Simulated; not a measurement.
# Sr2CuO3: the cost of one run

Computed with an electronic-structure code (DFT PBE+U, scalar-relativistic, plane waves, PAW, unless a step's input says otherwise).

### 1 The structure to begin with

The structure is orthorhombic, space group Immm (No. 71). The conventional cell has a = 3.499 Å, b = 3.914 Å, c = 12.709 Å, α = 90.00°, β = 90.00°, γ = 90.00°. Sr (site symmetry mm2) is surrounded by 7 O at 2.52 to 2.63 Å. Around Cu (site symmetry mmm) lie 4 O at 1.96 Å. O (site symmetry mm2) is surrounded by 1 Cu at 1.96 Å and 5 Sr at 2.52 to 2.63 Å. Around O (site symmetry mmm) lie 2 Cu at 1.96 Å and 4 Sr at 2.57 Å.

As a file:

```xyz
12
Lattice="3.4990 0.0000 0.0000 0.0000 7.8280 0.0000 1.7495 1.9570 6.3545" Properties=species:S:1:pos:R:3 pbc="T T T"
Sr    1.7495    3.9140    1.8758
Sr    1.7495    7.8280    1.8758
Sr    3.4990    1.9570    4.4787
Sr    3.4990    5.8710    4.4787
Cu    0.0000    1.9570    0.0000
Cu    0.0000    5.8710    0.0000
O     1.7495    3.9140    4.3973
O     1.7495    7.8280    4.3973
O     3.4990    1.9570    1.9572
O     3.4990    5.8710    1.9572
O     0.0000    0.0000    0.0000
O     0.0000    3.9140    0.0000
```

The structure rests on an entry of the Crystallography Open Database; cell or positions may have been set otherwise for this series.

### 2 Relaxing cell and atoms: Sr2CuO3, moments +−

Contents of input.yaml:

```yaml
crystal:
  lattice:
    - [3.499, 0.0, 0.0]
    - [0.0, 7.828, 0.0]
    - [1.7495, 1.957, 6.3545]
  atoms:
    - { symbol: Sr, position: [0.3524, 0.4262, 0.2952] }
    - { symbol: Sr, position: [0.3524, 0.9262, 0.2952] }
    - { symbol: Sr, position: [0.6476, 0.0738, 0.7048] }
    - { symbol: Sr, position: [0.6476, 0.5738, 0.7048] }
    - { symbol: Cu, position: [0.0, 0.25, 0.0], spin: 1.0 }
    - { symbol: Cu, position: [0.0, 0.75, 0.0], spin: -1.0 }
    - { symbol: O, position: [0.154, 0.327, 0.692] }
    - { symbol: O, position: [0.154, 0.827, 0.692] }
    - { symbol: O, position: [0.846, 0.173, 0.308] }
    - { symbol: O, position: [0.846, 0.673, 0.308] }
    - { symbol: O, position: [0.0, 0.0, 0.0] }
    - { symbol: O, position: [0.0, 0.5, 0.0] }
magnetization:
  spin_polarized: true
scf:
  occupations: { method: gaussian, width: 0.02 }
output:
  forces: true
  stress: true
  populations: true
  write_density: true
  write_potential: true
  elf: true
  volumetric_format: npy
hamiltonian:
  hubbard: { sites: [{ species: Cu, l: d, u_eff: 8.0 }] }
  xc: pbe
relax:
  f_tol: 0.01
  cell: { stress_tol: 0.05 }
kpoints:
  mp_grid: { grid: [8, 4, 4] }
```

Launch:

```
> dft run input.yaml --threads 8 --pin off --max-ram 16384MiB --backend cpu --events-out ev --progress --plain --runs-dir out
```

Q: Estimate wall time and peak memory on 8 threads of Arm Neoverse V1, shared host.

About 2.3 min, with a peak of 1.9 GiB.
